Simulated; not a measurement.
# H₂ on a two-dimensional sheet of GaN of the honeycomb type: a line through an energy map

One line of a two-coordinate grid on H₂ on a two-dimensional sheet of GaN of the honeycomb type (8 atoms of substrate and one adsorbate in a 2 × 2 cell): distance H9-H10 is varied, at height of the H2 axis above the plane of Ga1 = 1.09 Å.

Computed with an electronic-structure code (DFT PBE+D3(BJ), scalar-relativistic, plane waves, PAW, unless a step's input says otherwise).

16 further runs of the same task are left out: 16 set aside as unsound or not needed. Runs told in other sessions of the task aren't counted.

## 1. The starting structure

Symmetry: Cm, No. 8, monoclinic system. The conventional cell has a = 11.108 Å, b = 6.413 Å, c = 18.000 Å, α = 90.00°, β = 90.00°, γ = 90.00°. Around Ga (site symmetry 1) lie 3 N at 1.85 Å and 1 H at 2.03 Å. Ga (site symmetry m) has 3 N at 1.85 Å in its first shell of neighbours. Ga (site symmetry m) has 3 N at 1.85 Å and 1 H at 1.88 Å in its first shell of neighbours. Around N (site symmetry 1) lie 3 Ga at 1.85 Å. N (site symmetry m) has 3 Ga at 1.85 Å and 1 H at 1.88 Å in its first shell of neighbours. N (site symmetry m) is surrounded by 3 Ga at 1.85 Å. H (site symmetry m) has 1 H at 0.65 Å in its first shell of neighbours.

Coordinates:

```cif
data_structure
_symmetry_space_group_name_H-M 'Cm'
_symmetry_Int_Tables_number 8
_cell_length_a 11.1079
_cell_length_b 6.4131
_cell_length_c 18.0000
_cell_angle_alpha 90.000
_cell_angle_beta 90.000
_cell_angle_gamma 90.000
_cell_volume 1282.26
loop_
_atom_site_label
_atom_site_type_symbol
_atom_site_symmetry_multiplicity
_atom_site_Wyckoff_symbol
_atom_site_fract_x
_atom_site_fract_y
_atom_site_fract_z
_atom_site_occupancy
Ga1 Ga 4 b 0.91667 0.25000 0.22222 1
Ga2 Ga 2 a 0.66667 0.50000 0.22222 1
Ga3 Ga 2 a 0.16667 0.50000 0.22222 1
N1 N 4 b 0.08333 0.25000 0.22222 1
N2 N 2 a 0.83333 0.50000 0.22222 1
N3 N 2 a 0.33333 0.50000 0.22222 1
H1 H 2 a 0.97074 0.50000 0.28278 1
H2 H 2 a 0.02926 0.50000 0.28278 1
```

This is the geometry of the first run shown, built on a cell relaxed beforehand with the same method.

## 2. What is varied

Atoms count from 1 in the order of the input.

H2 lies flat over one site of a rigid substrate while its bond length and height are varied.

- distance H9-H10: 8 values from 0.650 to 2.650 Å
- height of the H2 axis above the plane of Ga1: 9 values from 0.45 to 3.60 Å

Nothing else is relaxed. Points are written as (first, second).

## 3. Grid point (0.650 Å, 1.09 Å)

A dipole layer in the vacuum cancels the field that periodic copies would set up if the slab's two faces differ.

input.yaml

```yaml
crystal:
  lattice:
    - [6.4131457442, -1.0e-10, 0.0]
    - [-3.206572872, 5.5539471327, 0.0]
    - [0.0, 0.0, 18.0]
  atoms:
    - { symbol: Ga, position: [0.1666666667, 0.3333333333, 0.2222222222] }
    - { symbol: Ga, position: [0.1666666667, 0.8333333333, 0.2222222222] }
    - { symbol: Ga, position: [0.6666666667, 0.3333333333, 0.2222222222] }
    - { symbol: Ga, position: [0.6666666667, 0.8333333333, 0.2222222222] }
    - { symbol: "N", position: [0.3333333333, 0.1666666667, 0.2222222222] }
    - { symbol: "N", position: [0.3333333333, 0.6666666667, 0.2222222222] }
    - { symbol: "N", position: [0.8333333333, 0.1666666667, 0.2222222222] }
    - { symbol: "N", position: [0.8333333333, 0.6666666667, 0.2222222222] }
    - { symbol: H, position: [0.4707415292, 0.5292584708, 0.2827777778] }
    - { symbol: H, position: [0.5292584708, 0.4707415292, 0.2827777778] }
basis:
  ecutwfc: 420
kpoints:
  mp_grid: { grid: [6, 6, 1] }
hamiltonian:
  xc: pbe
  pseudopotentials: { kind: paw, paw: { folder: soft_1 } }
  dispersion: d3bj
scf:
  occupations: { method: gaussian, width: 0.05 }
output:
  forces: true
  eigenvalues: true
efield:
  axis: 3
  dipole_correction: true
  ramp_width: 0.04
```

Launch:

```sh
$ dft run input.yaml --threads 1 --pin off --max-ram 3072MiB --backend cpu --events-out ev --progress --plain --runs-dir out
```

Standard output, cut to the lines that bear on the results:

```text
Warning: RAYON_NUM_THREADS=1 ignored (pool sized by the plan → 1); use --threads N
[...]
Pseudopotentials: kind: paw
Pseudopotential: Ga, paw, valence charge 13, recommended cutoff 420 eV (normal), <dir>
Pseudopotential: N, paw, valence charge 5, recommended cutoff 420 eV (normal), <dir>
Pseudopotential: H, paw, valence charge 1, recommended cutoff 420 eV (normal), <dir>
Functional definition: PBE
[...]
Crystal: 10 atoms, lattice volume = 641.129 Å³
Basis set: ecut = 420 eV, 12553 PW (Γ), exchange–correlation on 90×90×250 points (8 copies of the dense FFT grid, shifted against one another)
Bands: 47, of which v1, the nominal top of the filled ones, is band 37 counted from 1 (36 counted from 0)
Symmetry: 2 space group operations
Space group: Cm (ITA 8), of the structure as read, at distance tolerance 8.6e-5 Å
k-points: 13 of 36 (time reversal used)
[...]
SCF iter   1: F=—  HF=-16711.161736 eV  |F-HF|=—  |Δ(HF+E_count)|=         —  Δρ=7.29e-2  dr2=4.22e1  ethr=3.10e-3  p=-0.000 e·Å  D=-2.85e-7 V/Å  ΔV_dip=0.00 eV  dr2_dipole=3.91e-4  V_vac-E_F(+/−)=8.20/8.20 eV  ⟨swp⟩=7.4  Hψ=2706  notcnv=0  defer=9
[...]
SCF iter  10: F=-16699.136810 eV  HF=-16699.136810 eV  |F-HF|=5.81e-8  |Δ(HF+E_count)|=   1.78e-7  Δρ=3.10e-6  dr2=7.91e-8  ethr=1.35e-10  p=0.034 e·Å  D=9.57e-3 V/Å  ΔV_dip=-0.17 eV  dr2_dipole=7.20e-10  V_vac-E_F(+/−)=3.93/4.11 eV  ⟨swp⟩=18.8  Hψ=3948  notcnv=0
[...]
SCF converged after 10 iterations
Free energy (F): -16699.136810 eV
[...]
E sigma→0 (E₀):  -16699.136810 eV
Fermi energy:    -1.876143 eV
Dipole field:    D = 0.009549 V/Å  (p = 0.033835 e·Å, saw-weighted, corrected)
Work function:   Φ+ = 3.9330 eV   Φ− = 4.1050 eV
Levels:          The Fermi level and band energies are counted from a zero that moves with the ramp; work functions are not
[...]
--- Forces (eV/Å), atoms counted from 1 ---
  atom   1  Ga    -0.40449957    -0.43322558    -0.46383708
  atom   2  Ga    -0.11191362     0.06461336    -0.43528123
  atom   3  Ga     0.68254271    -0.39406622    -0.67449798
  atom   4  Ga     0.17293457     0.56691969    -0.46383708
  atom   5  N     -0.01085358    -0.99661097    -0.50888393
  atom   6  N     -0.68349995     0.39461888    -0.41117545
  atom   7  N     -0.01014377     0.00585651     0.05411103
  atom   8  N      0.85766363     0.50770496    -0.50888393
[...]
--- Band table (eV; the first three rows and the last of 13) ---
[...]
```

Run time: 58 s. Hardware: 1 thread of Arm Neoverse V1, shared host; peak memory 0.75 GiB.

Read from this run: gap on the mesh 2.48 eV; ionisation potential 5.17 eV (top face), 5.34 eV (bottom face); electron affinity 2.69 eV (top face), 2.87 eV (bottom face); dipole along +c 0.034 e·Å per cell.

## 4. A run with other settings

Changes to input.yaml since step 3:

```diff
@@ -17,3 +17,3 @@
 basis:
-  ecutwfc: 420
+  ecutwfc: 30
 kpoints:
@@ -26,2 +26,3 @@
   occupations: { method: gaussian, width: 0.05 }
+  max_iter: 100
 output:
```

Launch:

```sh
$ dft run input.yaml --threads 1 --pin off --max-ram 3072MiB --backend cpu --events-out ev --progress --plain --runs-dir out
```

Standard output, cut to the lines that bear on the results:

```text
Warning: basis.ecutwfc = 30 eV is below the records' recommended 420 eV, and the density's cutoff is lower with it unless basis.ecutrho_ratio is high enough to keep the records' density cutoff: compare with a run at a higher cutoff
Warning: RAYON_NUM_THREADS=1 ignored (pool sized by the plan → 1); use --threads N
[...]
[... 5 set-up lines as earlier in the session ...]
[...]
Crystal: 10 atoms, lattice volume = 641.129 Å³
Basis set: ecut = 30 eV, 227 PW (Γ), exchange–correlation on 24×24×72 points (8 copies of the dense FFT grid, shifted against one another)
Bands: 47, of which v1, the nominal top of the filled ones, is band 37 counted from 1 (36 counted from 0)
[... 2 set-up lines as earlier in the session ...]
k-points: 13 of 36 (time reversal used)
[...]
WARN: efield: at this solve's end the planar-averaged density reaches 3.28e-3 e/Å³ inside the ramp window [0.6769, 0.8281] (bound 1e-5 e/Å³); the window's nearer edge stands 7.09 Å from this solve's nearest atom along the axis. Its work functions, free energy, forces, stress, dipole, [...]
SCF converged after 17 iterations
Free energy (F): -11850.361573 eV
[...]
E sigma→0 (E₀):  -11850.357308 eV
Entropy (-TS):   -0.008531 eV (-0.853 meV/atom)
Fermi energy:    -9.823822 eV
Dipole field:    D = -0.181781 V/Å  (p = -0.644069 e·Å, saw-weighted, corrected)
Work function:   Φ+ = 28.4337 eV (in doubt: plateau slope 7.3e-1 eV/Å)   Φ− = 25.4553 eV (in doubt: plateau slope 3.9e-1 eV/Å)
Levels:          The Fermi level and band energies are counted from a zero that moves with the ramp; work functions are not
Vacuum region:   at the solve's end the planar-averaged density reaches 3.28e-3 e/Å³ inside the ramp window [0.6769, 0.8281] (bound 1e-5 e/Å³)
[...]
--- Forces (eV/Å), atoms counted from 1 ---
  atom   1  Ga   -23.73668975   -15.31181025   -12.78705056
  atom   2  Ga    -0.26903798     0.15532915    -1.64012986
  atom   3  Ga    27.05344192   -15.61931197   -16.06687444
  atom   4  Ga     1.39207178    28.21248145   -12.78705056
  atom   5  N     -0.59075045   -10.86910141    -4.69822616
  atom   6  N    -10.40615337     6.00799545    -5.89299700
  atom   7  N      0.19089473    -0.11021312     0.13363999
  atom   8  N      9.11754272     5.94615560    -4.69822616
[...]
--- Band table (eV; the first three rows and the last of 13) ---
[...]
```

Wall time 6.5 s (1 thread of Arm Neoverse V1, shared host); peak memory 0.24 GiB.

## 5. A look at that input

The run converged and reported no error, with warnings (cutoff below recommended, net force over tolerance, vacuum below fermi). It gives a largest force of 36.6 eV/Å, far from the sound run.

Look at the input: basis.ecutwfc is 30. With so few plane waves the basis is incomplete by a wide margin. The potentials' recommended cutoff is 420 eV.

The way back: set basis.ecutwfc to 420.

```csv
run,ending,energy change,gap (eV),force (eV/Å),cycles,time
step 3,converged,0,2.48,4.90,10,58 s
altered,converged,+484.88 eV/atom,0.00,36.61,17,6.5 s
```

Changing the cutoff moves the energy by +484.88 eV/atom, and the gap on the mesh closes (it was 2.48 eV) and the largest force goes from 4.90 to 36.61 eV/Å. The lower cutoff gives the higher energy: the smaller basis describes the state less well. The log warns that the cutoff is under what these potentials recommend, so the shift is basis error. Cost: 17 SCF cycles against 10, 6.5 s against 58 s.

## 6. Grid point (0.750 Å, 1.09 Å)

Changes to input.yaml since step 3:

```diff
@@ -14,4 +14,4 @@
     - { symbol: "N", position: [0.8333333333, 0.6666666667, 0.2222222222] }
-    - { symbol: H, position: [0.4707415292, 0.5292584708, 0.2827777778] }
-    - { symbol: H, position: [0.5292584708, 0.4707415292, 0.2827777778] }
+    - { symbol: H, position: [0.466240226, 0.533759774, 0.2827777778] }
+    - { symbol: H, position: [0.533759774, 0.466240226, 0.2827777778] }
 basis:
```

Launch:

```sh
$ dft run input.yaml --threads 1 --pin off --max-ram 3072MiB --backend cpu --events-out ev --progress --plain --runs-dir out
```

Standard output, cut to the lines that bear on the results:

```text
[...]
SCF converged after 11 iterations
Free energy (F): -16699.320498 eV
[...]
E sigma→0 (E₀):  -16699.320498 eV
Fermi energy:    -1.813511 eV
Dipole field:    D = 0.006839 V/Å  (p = 0.024231 e·Å, saw-weighted, corrected)
Work function:   Φ+ = 3.9006 eV   Φ− = 4.0238 eV
Levels:          The Fermi level and band energies are counted from a zero that moves with the ramp; work functions are not
[...]
--- Forces (eV/Å), atoms counted from 1 ---
  atom   1  Ga    -0.35956253    -0.47917026    -0.44167550
  atom   2  Ga    -0.16378641     0.09456213    -0.45444496
  atom   3  Ga     0.70801116    -0.40877043    -0.69443058
  atom   4  Ga     0.23519235     0.55097541    -0.44167550
  atom   5  N     -0.02534657    -1.07686424    -0.56677960
  atom   6  N     -0.67057592     0.38715719    -0.42441854
  atom   7  N     -0.01367142     0.00789320     0.05464489
  atom   8  N      0.91991851     0.56038290    -0.56677960
[...]
--- Band table (eV; the first three rows and the last of 13) ---
[...]
```

Run time: 65 s. Hardware: 1 thread of Arm Neoverse V1, shared host; peak memory 0.75 GiB.

This gives gap on the mesh 2.37 eV; ionisation potential 5.08 eV (top face), 5.21 eV (bottom face); electron affinity 2.72 eV (top face), 2.84 eV (bottom face); dipole along +c 0.024 e·Å per cell.

## 7. Grid point (1.181 Å, 1.09 Å)

Changes to input.yaml since step 6:

```diff
@@ -14,4 +14,4 @@
     - { symbol: "N", position: [0.8333333333, 0.6666666667, 0.2222222222] }
-    - { symbol: H, position: [0.466240226, 0.533759774, 0.2827777778] }
-    - { symbol: H, position: [0.533759774, 0.466240226, 0.2827777778] }
+    - { symbol: H, position: [0.4468396092, 0.5531603908, 0.2827777778] }
+    - { symbol: H, position: [0.5531603908, 0.4468396092, 0.2827777778] }
 basis:
```

Launch:

```sh
$ dft run input.yaml --threads 1 --pin off --max-ram 3072MiB --backend cpu --events-out ev --progress --plain --runs-dir out
```

Standard output, cut to the lines that bear on the results:

```text
[...]
SCF converged after 11 iterations
Free energy (F): -16698.051769 eV
[...]
E sigma→0 (E₀):  -16698.051769 eV
Fermi energy:    -1.404222 eV
Dipole field:    D = -0.008232 V/Å  (p = -0.029165 e·Å, saw-weighted, corrected)
Work function:   Φ+ = 3.6558 eV   Φ− = 3.5078 eV
Levels:          The Fermi level and band energies are counted from a zero that moves with the ramp; work functions are not
[...]
--- Forces (eV/Å), atoms counted from 1 ---
  atom   1  Ga    -0.14649161    -0.83167761    -0.33334423
  atom   2  Ga    -0.55303549     0.31929519    -0.54039400
  atom   3  Ga     0.84755956    -0.48933874    -0.71113690
  atom   4  Ga     0.64700813     0.54270426    -0.33334423
  atom   5  N     -0.18258366    -1.40906753    -0.84751009
  atom   6  N     -0.36868340     0.21285946    -0.33542405
  atom   7  N     -0.02774749     0.01602002     0.03378252
  atom   8  N      1.12899645     0.86265585    -0.84751009
[...]
--- Band table (eV; the first three rows and the last of 13) ---
[...]
```

It took 61 s on 1 thread of Arm Neoverse V1, shared host; peak memory 0.75 GiB.

This gives gap on the mesh 1.57 eV; ionisation potential 4.44 eV (top face), 4.29 eV (bottom face); electron affinity 2.87 eV (top face), 2.72 eV (bottom face); dipole along +c -0.029 e·Å per cell.

(Continued in part 2 of 2.)
